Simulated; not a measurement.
# Alloy of AlN and BN (4 of 48 Al sites exchanged), 96 atoms

Aim: relax the alloy cell and compare the gap by PBEsol and HSE06.

All numbers are computed with an electronic-structure code (PAW, plane waves).

### Step 1. The system as built

96 atoms (44 Al, 4 B, 48 N); a = 9.187 Å, b = 10.608 Å, c = 9.827 Å, α = 90.00°, β = 90.00°, γ = 90.00°. All atoms were shaken off their sites by about 0.02 Å along each axis.

The runs, in order: (2) PBEsol cell relaxation at the single k point (¼, ¼, ¼), on 1 × NVIDIA H100 80GB HBM3 with 2 threads of AMD EPYC 7R13; (3) HSE06 single point at the Γ point alone, on 1 × NVIDIA H100 80GB HBM3 with 2 threads of AMD EPYC 7R13.

### Step 2. Relaxing cell and atoms with PBEsol

in.yaml

```yaml
crystal:
  lattice:
    - [9.186787, 0.000000, 0.000000]
    - [0.000000, 10.607987, 0.000000]
    - [0.000000, 0.000000, 9.826614]
  atoms:
    - { symbol: Al, position: [0.168008, 0.085500, 0.248441] }
    - { symbol: Al, position: [0.164679, 0.085190, 0.749113] }
    - { symbol: Al, position: [0.005139, 0.336675, 0.249375] }
    - { symbol: Al, position: [0.996692, 0.334778, 0.745016] }
    - { symbol: Al, position: [0.504403, 0.083680, 0.246574] }
    - { symbol: Al, position: [0.500638, 0.085207, 0.754468] }
    - { symbol: Al, position: [0.334177, 0.332596, 0.246998] }
    - { symbol: Al, position: [0.164780, 0.584927, 0.248579] }
    - { symbol: Al, position: [0.999080, 0.833135, 0.247831] }
    - { symbol: Al, position: [0.002334, 0.835759, 0.747284] }
    - { symbol: Al, position: [0.833636, 0.085277, 0.247545] }
    - { symbol: Al, position: [0.831844, 0.083215, 0.747756] }
    - { symbol: Al, position: [0.667092, 0.333749, 0.246788] }
    - { symbol: Al, position: [0.664982, 0.333411, 0.747565] }
    - { symbol: Al, position: [0.500591, 0.584938, 0.248335] }
    - { symbol: Al, position: [0.500079, 0.584128, 0.748060] }
    - { symbol: Al, position: [0.334212, 0.834719, 0.750391] }
    - { symbol: Al, position: [0.834244, 0.580825, 0.246377] }
    - { symbol: Al, position: [0.836351, 0.579477, 0.744080] }
    - { symbol: Al, position: [0.668997, 0.831346, 0.247706] }
    - { symbol: Al, position: [0.666318, 0.836281, 0.746848] }
    - { symbol: Al, position: [0.994262, 0.167116, 0.497753] }
    - { symbol: Al, position: [0.999441, 0.166637, 0.992004] }
    - { symbol: Al, position: [0.333551, 0.166375, 0.000445] }
    - { symbol: Al, position: [0.167831, 0.416135, 0.501594] }
    - { symbol: Al, position: [0.168464, 0.415717, 0.997003] }
    - { symbol: Al, position: [0.005082, 0.667531, 0.497631] }
    - { symbol: Al, position: [0.997312, 0.669059, 0.998731] }
    - { symbol: Al, position: [0.669909, 0.164112, 0.497143] }
    - { symbol: Al, position: [0.666031, 0.166910, 0.995516] }
    - { symbol: Al, position: [0.496381, 0.413844, 0.499077] }
    - { symbol: Al, position: [0.502672, 0.415910, 0.997464] }
    - { symbol: Al, position: [0.335342, 0.665620, 0.496682] }
    - { symbol: Al, position: [0.333434, 0.665743, 0.997973] }
    - { symbol: Al, position: [0.167700, 0.917282, 0.500003] }
    - { symbol: Al, position: [0.166891, 0.915148, 0.997737] }
    - { symbol: Al, position: [0.834066, 0.415901, 0.498597] }
    - { symbol: Al, position: [0.834984, 0.419116, 0.998816] }
    - { symbol: Al, position: [0.666613, 0.666231, 0.500246] }
    - { symbol: Al, position: [0.667045, 0.668207, 0.000781] }
    - { symbol: Al, position: [0.499913, 0.911597, 0.496790] }
    - { symbol: Al, position: [0.500281, 0.916392, 0.998080] }
    - { symbol: Al, position: [0.831792, 0.913916, 0.499913] }
    - { symbol: Al, position: [0.833601, 0.918188, 0.996470] }
    - { symbol: B, position: [0.334452, 0.333078, 0.749883] }
    - { symbol: B, position: [0.165783, 0.583002, 0.747827] }
    - { symbol: B, position: [0.333906, 0.835197, 0.247386] }
    - { symbol: B, position: [0.335432, 0.166138, 0.501291] }
    - { symbol: N, position: [0.001636, 0.168556, 0.189977] }
    - { symbol: N, position: [0.999806, 0.166656, 0.690720] }
    - { symbol: N, position: [0.332888, 0.163844, 0.189929] }
    - { symbol: N, position: [0.333665, 0.168027, 0.688935] }
    - { symbol: N, position: [0.167850, 0.416646, 0.188005] }
    - { symbol: N, position: [0.166680, 0.418429, 0.688335] }
    - { symbol: N, position: [0.001799, 0.666862, 0.190444] }
    - { symbol: N, position: [0.997538, 0.665915, 0.691391] }
    - { symbol: N, position: [0.666476, 0.167507, 0.190947] }
    - { symbol: N, position: [0.671437, 0.166269, 0.690933] }
    - { symbol: N, position: [0.499041, 0.418095, 0.189875] }
    - { symbol: N, position: [0.499210, 0.414744, 0.690173] }
    - { symbol: N, position: [0.330816, 0.666146, 0.193189] }
    - { symbol: N, position: [0.335436, 0.665021, 0.691403] }
    - { symbol: N, position: [0.169345, 0.916604, 0.193874] }
    - { symbol: N, position: [0.166452, 0.920505, 0.691449] }
    - { symbol: N, position: [0.832222, 0.417245, 0.187123] }
    - { symbol: N, position: [0.831609, 0.416474, 0.688731] }
    - { symbol: N, position: [0.663717, 0.667916, 0.188986] }
    - { symbol: N, position: [0.666038, 0.667045, 0.685012] }
    - { symbol: N, position: [0.501400, 0.915677, 0.189378] }
    - { symbol: N, position: [0.500644, 0.919166, 0.691311] }
    - { symbol: N, position: [0.837671, 0.920529, 0.190571] }
    - { symbol: N, position: [0.831938, 0.915532, 0.688198] }
    - { symbol: N, position: [0.166125, 0.082455, 0.436176] }
    - { symbol: N, position: [0.162262, 0.081593, 0.937379] }
    - { symbol: N, position: [0.002809, 0.330470, 0.438260] }
    - { symbol: N, position: [0.001735, 0.334609, 0.938880] }
    - { symbol: N, position: [0.497639, 0.084288, 0.435982] }
    - { symbol: N, position: [0.500367, 0.085388, 0.941740] }
    - { symbol: N, position: [0.335322, 0.334798, 0.440235] }
    - { symbol: N, position: [0.334496, 0.333961, 0.937794] }
    - { symbol: N, position: [0.171158, 0.586729, 0.440240] }
    - { symbol: N, position: [0.166822, 0.581667, 0.940790] }
    - { symbol: N, position: [0.000069, 0.834834, 0.435266] }
    - { symbol: N, position: [0.997897, 0.832106, 0.940453] }
    - { symbol: N, position: [0.830106, 0.082406, 0.440402] }
    - { symbol: N, position: [0.837655, 0.084063, 0.942765] }
    - { symbol: N, position: [0.665707, 0.337094, 0.440363] }
    - { symbol: N, position: [0.665621, 0.332443, 0.940329] }
    - { symbol: N, position: [0.504051, 0.583885, 0.440415] }
    - { symbol: N, position: [0.500750, 0.587678, 0.934186] }
    - { symbol: N, position: [0.335445, 0.830045, 0.440435] }
    - { symbol: N, position: [0.337063, 0.834575, 0.938275] }
    - { symbol: N, position: [0.832920, 0.586823, 0.442505] }
    - { symbol: N, position: [0.833601, 0.582868, 0.940014] }
    - { symbol: N, position: [0.665649, 0.829569, 0.439191] }
    - { symbol: N, position: [0.664911, 0.830624, 0.941194] }
  symmetry: { detect: false }
kpoints:
  mp_grid: { grid: [1, 1, 1], shift: [0.25, 0.25, 0.25] }
hamiltonian:
  xc: pbesol
scf:
  occupations: { method: fermi_dirac, width: 0.01 }
relax:
  f_tol: 0.03
  max_steps: 80
  escape_saddle: false
  adjacent_minimum: "off"
  cell: { fix: [alpha, beta, gamma] }
output:
  forces: true
  eigenvalues: true
  populations: true
```

On the command line:

```
$ dft run in.yaml --threads 2 --pin off --max-ram 30400MiB --runs-dir r --events-out ev --progress --plain --backend cuda --devices 0, --max-vram 18GiB
```

The program printed:

```text
Pseudopotentials: kind: paw
Functional definition: PBEsol
  exchange = pbesol_x
  correlation = pbesol_c
Crystal: 96 atoms, lattice volume = 957.636 Å³
Basis set: ecut = 420 eV, 18769 PW (Γ), exchange–correlation on 128×144×144 points (8 copies of the dense FFT grid, shifted against one another)
Bands: 288, of which v1, the nominal top of the filled ones, is band 192 counted from 1 (191 counted from 0)
Symmetry: 1 space group operations
k-points: 1
Non-local potential: Al, projectors of the file, l = 0: 2, l = 1: 2, l = 2: 1
Non-local potential: B, projectors of the file, l = 0: 2, l = 1: 2, l = 2: 1
Non-local potential: N, projectors of the file, l = 0: 2, l = 1: 2, l = 2: 1
PAW form: soft (Blöchl's): semilocal exchange-correlation on the pseudo side does not see the compensation charge
PAW frozen core: Al, regenerated for the run's functional, and the local potential with it (the file was generated under x = pbe(κ = 0.804, μ = 0.2195149727645171), c = pbe(β = 0.06672455060314922))
PAW frozen core: B, regenerated for the run's functional, and the local potential with it (the file was generated under x = pbe(κ = 0.804, μ = 0.2195149727645171), c = pbe(β = 0.06672455060314922))
PAW frozen core: N, regenerated for the run's functional, and the local potential with it (the file was generated under x = pbe(κ = 0.804, μ = 0.2195149727645171), c = pbe(β = 0.06672455060314922))
PAW one-centre angular grid: Al, 110 points (default); XC on 64 Gauss nodes
PAW one-centre angular grid: B, 110 points (default); XC on 64 Gauss nodes
PAW one-centre angular grid: N, 110 points (default); XC on 64 Gauss nodes
Initial density: superposition of atomic densities (neutral atoms: chi_scale 0, normalization atom), corrected by the library's trained network
Initial wavefunctions: pseudopotential atomic-orbital guess
Functional: x = pbesol(κ = 0.804, μ = 0.12345679012345678), c = pbesol(β = 0.046)
SCF iter   1: F=—  HF=-41983.301603 eV  |F-HF|=—  |Δ(HF+E_count)|=         —  Δρ=1.04e-2  dr2=1.11e0  ethr=1.77e-3  ⟨swp⟩=6.0  Hψ=1314  notcnv=0  defer=39
preconditioner: auto → Resta (q_TF=auto, 2.343 Å⁻¹)  ε∞=4.2  [insulator: Δε(μ)=4.899 eV  Ē_g=13.118 eV  σ=0.010 eV  W_gap=1.00  n_scr=206 (ndim 8)  ℏωp=23.5 eV  f_vac=0.000  D(μ)=0.00/eV (n_scr^D=0)  ε∞_Penn≈4.2]
SCF iter   2: F=—  HF=-41983.005376 eV  |F-HF|=—  |Δ(HF+E_count)|=   2.96e-1  Δρ=3.26e-3  dr2=1.38e-1  ethr=2.88e-4  ⟨swp⟩=3.0  Hψ=490  notcnv=0  defer=92
SCF iter   3: F=—  HF=-41982.969843 eV  |F-HF|=—  |Δ(HF+E_count)|=   3.55e-2  Δρ=7.69e-4  dr2=7.18e-3  ethr=3.60e-5  ⟨swp⟩=2.0  Hψ=391  notcnv=0  defer=92
SCF iter   4: F=—  HF=-41982.967963 eV  |F-HF|=—  |Δ(HF+E_count)|=   1.88e-3  Δρ=1.00e-4  dr2=2.03e-4  ethr=1.87e-6  ⟨swp⟩=2.0  Hψ=283  notcnv=0  defer=92
SCF iter   5: F=—  HF=-41982.968565 eV  |F-HF|=—  |Δ(HF+E_count)|=   6.02e-4  Δρ=3.13e-5  dr2=1.35e-5  ethr=5.29e-8  ⟨swp⟩=2.0  Hψ=316  notcnv=0  defer=92
SCF iter   6: F=—  HF=-41982.968077 eV  |F-HF|=—  |Δ(HF+E_count)|=   4.88e-4  Δρ=9.68e-6  dr2=7.21e-7  ethr=3.50e-9  ⟨swp⟩=2.0  Hψ=480  notcnv=0  defer=92
SCF iter   7: F=-41982.968077 eV  HF=-41982.968077 eV  |F-HF|=2.17e-8  |Δ(HF+E_count)|=   7.01e-8  Δρ=2.19e-6  dr2=5.09e-8  ethr=2.60e-11  ⟨swp⟩=13.0  Hψ=1646  notcnv=0
SCF 1 converged in 7 iterations: F = -41982.968077 eV  dr2 = 5.09e-8
relax step   1: F+E_penalty+E_count = -41982.96807689 eV  Δ(F+E_penalty+E_count) = +0.000e0 eV  max|allowed force component| = 3.552e0 eV/Å  Δτ_max = 0.0000 Å  P = +4.082 GPa  Ω = 957.636 Å³  fix = [alpha, beta, gamma]  reactions: alpha -0.032, beta -0.001, gamma -0.312 GPa/rad  (7 SCF iters, dr2 threshold 1.00e-7 eV, accepted)
Crystal: 96 atoms, lattice volume = 956.518 Å³
Basis set: ecut = 420 eV, 18749 PW (Γ), exchange–correlation on 128×144×144 points (8 copies of the dense FFT grid, shifted against one another)
Initial density: handed on by an earlier stage of this run
Initial wavefunctions: those handed on with the density
iter 1 solved again at ethr=7.49e-4 eV; its pass at ethr=3.10e-3 eV (dr2=2.88e0 eV) is discarded
SCF iter   1: F=—  HF=-41989.799283 eV  |F-HF|=—  |Δ(HF+E_count)|=         —  Δρ=1.61e-2  dr2=2.90e0  ethr=7.49e-4  ⟨swp⟩=8.0  Hψ=1401  notcnv=0
preconditioner: auto → Resta (q_TF=auto, 2.343 Å⁻¹)  ε∞=4.1  [insulator: Δε(μ)=5.159 eV  Ē_g=13.287 eV  σ=0.010 eV  W_gap=1.00  n_scr=206 (ndim 8)  ℏωp=23.5 eV  f_vac=0.000  D(μ)=0.00/eV (n_scr^D=0)  ε∞_Penn≈4.1]
SCF iter   2: F=—  HF=-41989.083682 eV  |F-HF|=—  |Δ(HF+E_count)|=   7.16e-1  Δρ=6.43e-3  dr2=3.94e-1  ethr=7.49e-4  ⟨swp⟩=3.0  Hψ=482  notcnv=0  defer=90
SCF iter   3: F=—  HF=-41988.983343 eV  |F-HF|=—  |Δ(HF+E_count)|=   1.00e-1  Δρ=2.22e-3  dr2=3.87e-2  ethr=1.03e-4  ⟨swp⟩=2.0  Hψ=348  notcnv=0  defer=90
SCF iter   4: F=—  HF=-41988.974650 eV  |F-HF|=—  |Δ(HF+E_count)|=   8.69e-3  Δρ=6.53e-4  dr2=5.16e-3  ethr=1.01e-5  ⟨swp⟩=2.0  Hψ=396  notcnv=0  defer=90
SCF iter   5: F=—  HF=-41988.974553 eV  |F-HF|=—  |Δ(HF+E_count)|=   9.71e-5  Δρ=1.51e-4  dr2=1.93e-4  ethr=1.34e-6  ⟨swp⟩=3.0  Hψ=432  notcnv=0  defer=90
SCF iter   6: F=—  HF=-41988.974543 eV  |F-HF|=—  |Δ(HF+E_count)|=   1.05e-5  Δρ=8.05e-5  dr2=5.77e-5  ethr=5.04e-8  ⟨swp⟩=2.0  Hψ=390  notcnv=0  defer=90
SCF iter   7: F=-41988.974531 eV  HF=-41988.974531 eV  |F-HF|=5.01e-8  |Δ(HF+E_count)|=   1.16e-5  Δρ=1.36e-5  dr2=1.34e-6  ethr=2.50e-9  ⟨swp⟩=15.0  Hψ=2030  notcnv=0
SCF 2 converged in 7 iterations: F = -41988.974531 eV  dr2 = 1.34e-6
relax step   2: F+E_penalty+E_count = -41988.97453112 eV  Δ(F+E_penalty+E_count) = -6.006e0 eV  max|allowed force component| = 2.114e0 eV/Å  Δτ_max = 0.1755 Å  P = +2.154 GPa  Ω = 956.518 Å³  energy of the carried Pulay correction = +3.721e-3 eV  fix = [alpha, beta, gamma]  reactions: alpha +0.043, beta -0.104, gamma -0.287 GPa/rad  (7 SCF iters, dr2 threshold 9.60e-6 eV, accepted)
Crystal: 96 atoms, lattice volume = 964.420 Å³
Basis set: ecut = 420 eV, 18929 PW (Γ), exchange–correlation on 128×144×144 points (8 copies of the dense FFT grid, shifted against one another)
iter 1 solved again at ethr=4.71e-4 eV; its pass at ethr=3.10e-3 eV (dr2=1.81e0 eV) is discarded
preconditioner: auto → Resta (q_TF=auto, 2.340 Å⁻¹)  ε∞=4.1  [insulator: Δε(μ)=5.027 eV  Ē_g=13.211 eV  σ=0.010 eV  W_gap=1.00  n_scr=206 (ndim 8)  ℏωp=23.4 eV  f_vac=0.000  D(μ)=0.00/eV (n_scr^D=0)  ε∞_Penn≈4.1]
[... from here the SCF cycle lines were not kept, up to the last twenty ...]
relax step   3: F+E_penalty+E_count = -41990.64557367 eV  Δ(F+E_penalty+E_count) = -1.671e0 eV  max|allowed force component| = 4.960e-1 eV/Å  Δτ_max = 0.1127 Å  P = -0.298 GPa  Ω = 964.420 Å³  energy of the carried Pulay correction = -2.248e-2 eV  fix = [alpha, beta, gamma]  reactions: alpha +0.166, beta -0.143, gamma -0.127 GPa/rad  (7 SCF iters, dr2 threshold 9.60e-6 eV, accepted)
[... 3 lines left out ...]
relax step   4: F+E_penalty+E_count = -41990.70051653 eV  Δ(F+E_penalty+E_count) = -5.494e-2 eV  max|allowed force component| = 1.355e-1 eV/Å  Δτ_max = 0.0271 Å  P = +0.023 GPa  Ω = 962.599 Å³  energy of the carried Pulay correction = -1.646e-2 eV  fix = [alpha, beta, gamma]  reactions: alpha +0.212, beta -0.148, gamma -0.183 GPa/rad  (5 SCF iters, dr2 threshold 9.60e-6 eV, accepted)
[... 3 lines left out ...]
relax step   5: F+E_penalty+E_count = -41990.70555022 eV  Δ(F+E_penalty+E_count) = -5.034e-3 eV  max|allowed force component| = 1.563e-2 eV/Å  Δτ_max = 0.0072 Å  P = +0.009 GPa  Ω = 962.714 Å³  energy of the carried Pulay correction = -1.684e-2 eV  fix = [alpha, beta, gamma]  reactions: alpha +0.209, beta -0.147, gamma -0.166 GPa/rad  (5 SCF iters, dr2 threshold 1.15e-6 eV, accepted)
[... 4 lines left out ...]
relax step   6: F+E_penalty+E_count = -41990.72125921 eV  Δ(F+E_penalty+E_count) = -1.571e-2 eV  max|allowed force component| = 1.550e-2 eV/Å  Δτ_max = 0.0000 Å  P = +0.053 GPa  Ω = 962.714 Å³  fix = [alpha, beta, gamma]  reactions: alpha +0.215, beta -0.153, gamma -0.168 GPa/rad  stress off target by 6.58e-2 GPa on what of the cell is left free  SCF on the basis re-selected at this cell (its ener [...]
[... 11 lines left out ...]
relax step   7: F+E_penalty+E_count = -41990.72058548 eV  Δ(F+E_penalty+E_count) = +6.737e-4 eV  max|allowed force component| = 4.253e-3 eV/Å  Δτ_max = 0.0009 Å  P = +0.000 GPa  Ω = 962.950 Å³  energy of the carried Pulay correction = -8.043e-4 eV  fix = [alpha, beta, gamma]  reactions: alpha +0.214, beta -0.152, gamma -0.169 GPa/rad  (6 SCF iters, dr2 threshold 1.08e-8 eV, accepted)
iter 1 solved again at ethr=5.45e-8 eV; its pass at ethr=3.10e-3 eV (dr2=2.09e-4 eV) is discarded
SCF iter   1: F=—  HF=-41990.722695 eV  |F-HF|=—  |Δ(HF+E_count)|=         —  Δρ=6.96e-6  dr2=1.89e-7  ethr=5.45e-8  ⟨swp⟩=8.0  Hψ=2580  notcnv=0
preconditioner: auto → Resta (q_TF=auto, 2.341 Å⁻¹)  ε∞=4.1  [insulator: Δε(μ)=4.987 eV  Ē_g=13.217 eV  σ=0.010 eV  W_gap=1.00  n_scr=206 (ndim 8)  ℏωp=23.4 eV  f_vac=0.000  D(μ)=0.00/eV (n_scr^D=0)  ε∞_Penn≈4.1]
SCF iter   2: F=—  HF=-41990.721725 eV  |F-HF|=—  |Δ(HF+E_count)|=   9.70e-4  Δρ=3.65e-6  dr2=6.97e-8  ethr=4.92e-11  ⟨swp⟩=3.0  Hψ=575  notcnv=0
SCF iter   3: F=—  HF=-41990.721725 eV  |F-HF|=—  |Δ(HF+E_count)|=   2.88e-9  Δρ=2.32e-6  dr2=2.01e-8  ethr=1.82e-11  ⟨swp⟩=2.0  Hψ=421  notcnv=0
SCF iter   4: F=—  HF=-41990.721725 eV  |F-HF|=—  |Δ(HF+E_count)|=   1.40e-8  Δρ=9.27e-7  dr2=4.13e-9  ethr=5.24e-12  ⟨swp⟩=1.0  Hψ=288  notcnv=0
SCF iter   5: F=-41990.721725 eV  HF=-41990.721725 eV  |F-HF|=5.82e-11  |Δ(HF+E_count)|=   1.28e-9  Δρ=1.77e-7  dr2=1.94e-10  ethr=1.00e-12  ⟨swp⟩=6.0  Hψ=1033  notcnv=0
SCF 8 converged in 5 iterations: F = -41990.721725 eV  dr2 = 1.94e-10
relax step   8: F+E_penalty+E_count = -41990.72172510 eV  Δ(F+E_penalty+E_count) = -1.140e-3 eV  max|allowed force component| = 4.237e-3 eV/Å  Δτ_max = 0.0000 Å  P = +0.001 GPa  Ω = 962.950 Å³  fix = [alpha, beta, gamma]  reactions: alpha +0.214, beta -0.152, gamma -0.169 GPa/rad  stress off target by 1.23e-3 GPa on what of the cell is left free  SCF on the basis re-selected at this cell (its ener [...]
SCF converged after 5 iterations
Free energy (F): -41990.721725 eV
Harris-Foulkes:  -41990.721725 eV  (|F-HF|=5.82e-11)
Internal energy: -41990.721725 eV  (E = F + TS)
E sigma→0 (E₀):  -41990.721725 eV
Fermi energy:    9.669106 eV
--- Per-component energies (eV) ---
  E_band       = 728.591113
  E_kinetic    = 7709.258737
  E_local      = -10792.210819  (includes V_loc(G=0)·N_el)
  E_nonlocal   = 2676.764980
  E_hartree    = 3718.240994
  E_xc         = -4797.897918
  E_vxc        = -5186.854841  (∫ρ·V_xc dr)
  E_paw        = -26214.751456  (= ΣΔE_a)
  E_vpaw       = -1114.853953  (= ΣTr[D̂ρ^β])
  E_aug_tail   = 0.004496  (compensation charges beyond the density's cutoff)
  E_ewald      = -14292.380442
  E_core_change = 2.249704  (= ΣΔE_core)
  E_smearing   = -0.000000  (= −TS)
  E_closure    = 0.000000  (closes the sum)
  Σ components = -41990.721725   (vs F -41990.721725, Δ=0.00e0)
--- Forces (eV/Å), atoms counted from 1 ---
  atom   1  Al    -0.00062260     0.00000358    -0.00121824
  atom   2  Al     0.00029047     0.00000109    -0.00010314
[... 1 atom left out ...]
  atom   4  Al    -0.00076339     0.00139831     0.00107104
[... 11 atoms left out ...]
  atom  16  Al     0.00185855     0.00044381     0.00009606
[... 4 atoms left out ...]
  atom  21  Al     0.00032370    -0.00116279     0.00130325
[... 3 atoms left out ...]
  atom  25  Al    -0.00090624     0.00192973     0.00046995
[... 5 atoms left out ...]
  atom  31  Al     0.00131108     0.00233311     0.00011131
[... 13 atoms left out ...]
  atom  45  B      0.00115092    -0.00008069     0.00339863
  atom  46  B     -0.00103058     0.00423632     0.00072947
[... 5 atoms left out ...]
  atom  52  N      0.00018660    -0.00140432    -0.00131073
[... 44 atoms left out ...]
  max |Σ_I F_I| component: 4.93e-5 eV/Å
--- Stress (GPa, compression-positive) ---
        0.000876       0.169200       0.151996
        0.169199       0.001232      -0.213544
        0.151995      -0.213551      -0.000085
  P = ⅓ Tr σ = 0.0007 GPa (0.007 kbar)
--- Band table (eV) ---
  k-point 0: bands = [... 180 lower levels ..., "6.6720", "6.6768", "6.7324", "6.7616", "6.8172", "6.8461", "6.8619", "6.9318", "6.9977", "7.0621", "7.1270", "7.1757", "12.1624", "12.3032", "12.3616", "12.4668", "12.5582", "12.6119", "12.6954", "12.7442", "12.8255", "12.8587", "12.8797", "12.9938", ... 84 higher levels ...]
--- Relaxed structure (6 steps of the walk, 6 accepted, 2 SCFs on fresh bases) ---
  F+E_penalty+E_count = -41990.72172510 eV   max|allowed force component| = 4.237e-3 eV/Å   (the final SCF, on the basis selected at the relaxed cell)
  cell:  # Å, volume = 962.9500 Å³
    - [9.225744929558347, -5.163839250603366e-144, 2.176055289778784e-143]
    - [-5.962687459771326e-144, 10.61726576540313, -5.746956538569203e-144]
    - [2.327609791683888e-143, -5.323641853944171e-144, 9.83081701780934]
  atoms:
    - { symbol: Al, position: [0.17665561809984104, 0.08353591148595145, 0.25341168758338] }
    - { symbol: Al, position: [0.17080913836096942, 0.08976199611254011, 0.741748011811695] }
[... 94 atoms left out; the next input holds them all, rounded ...]
--- Löwdin populations: 96 sites ---
  site symbol       q [e]
     0     Al      1.9353
     1     Al      1.9176
[... 94 atoms left out ...]
  spilling = 0.007769 (of n_electrons = 384.000000)
```

Run time: 38 s. Hardware: 1 × NVIDIA H100 80GB HBM3 with 2 threads of AMD EPYC 7R13, shared host; peak host memory 1.2 GiB.

The walk (solves on a freshly chosen basis count as rows, and their energies jump a little):

| accepted step | energy change (eV) | largest force component (eV/Å) | SCF cycles | pressure (GPa) |
| --- | --- | --- | --- | --- |
| 1 | 0.000 | 3.552 | 7 | 4.08 |
| 2 | -6.006 | 2.114 | 7 | 2.15 |
| 3 | -7.677 | 0.496 | 7 | -0.30 |
| 4 | -7.732 | 0.135 | 5 | 0.02 |
| 5 | -7.737 | 0.016 | 5 | 0.01 |
| 6 | -7.753 | 0.016 | 5 | 0.05 |
| 7 | -7.753 | 0.004 | 6 | 0.00 |
| 8 | -7.754 | 0.004 | 5 | 0.00 |

Largest shifts, less the median shift:

| atom | shift (Å) | dx | dy | dz |
| --- | --- | --- | --- | --- |
| N52 | 0.281 | -0.027 | 0.243 | -0.139 |
| N73 | 0.279 | 0.205 | 0.153 | 0.110 |
| N56 | 0.277 | 0.238 | -0.132 | 0.050 |
| N80 | 0.265 | 0.003 | -0.018 | -0.264 |
| N77 | 0.258 | -0.183 | 0.134 | 0.124 |
| N82 | 0.239 | 0.039 | 0.039 | -0.233 |
| N61 | 0.233 | 0.020 | 0.232 | -0.003 |
| N54 | 0.233 | 0.173 | 0.092 | 0.127 |

|  | before | after | change |
| --- | --- | --- | --- |
| a (Å) | 9.187 | 9.226 | +0.42 % |
| b (Å) | 10.608 | 10.617 | +0.09 % |
| c (Å) | 9.827 | 9.831 | +0.04 % |
| volume (Å³/atom) | 9.975 | 10.031 | +0.55 % |

Bond lengths by pair after relaxation (within a distance cut, which drops stretched bonds):

| pair | count | mean (Å) | spread (Å) | least | most |
| --- | --- | --- | --- | --- | --- |
| Al–N | 176 | 1.890 | 0.022 | 1.843 | 1.958 |
| B–N | 16 | 1.661 | 0.040 | 1.597 | 1.733 |

Top filled level 7.176 eV, lowest empty level 12.162 eV: 4.99 eV apart at the single k point (¼, ¼, ¼).

[end of part 1 of 2]
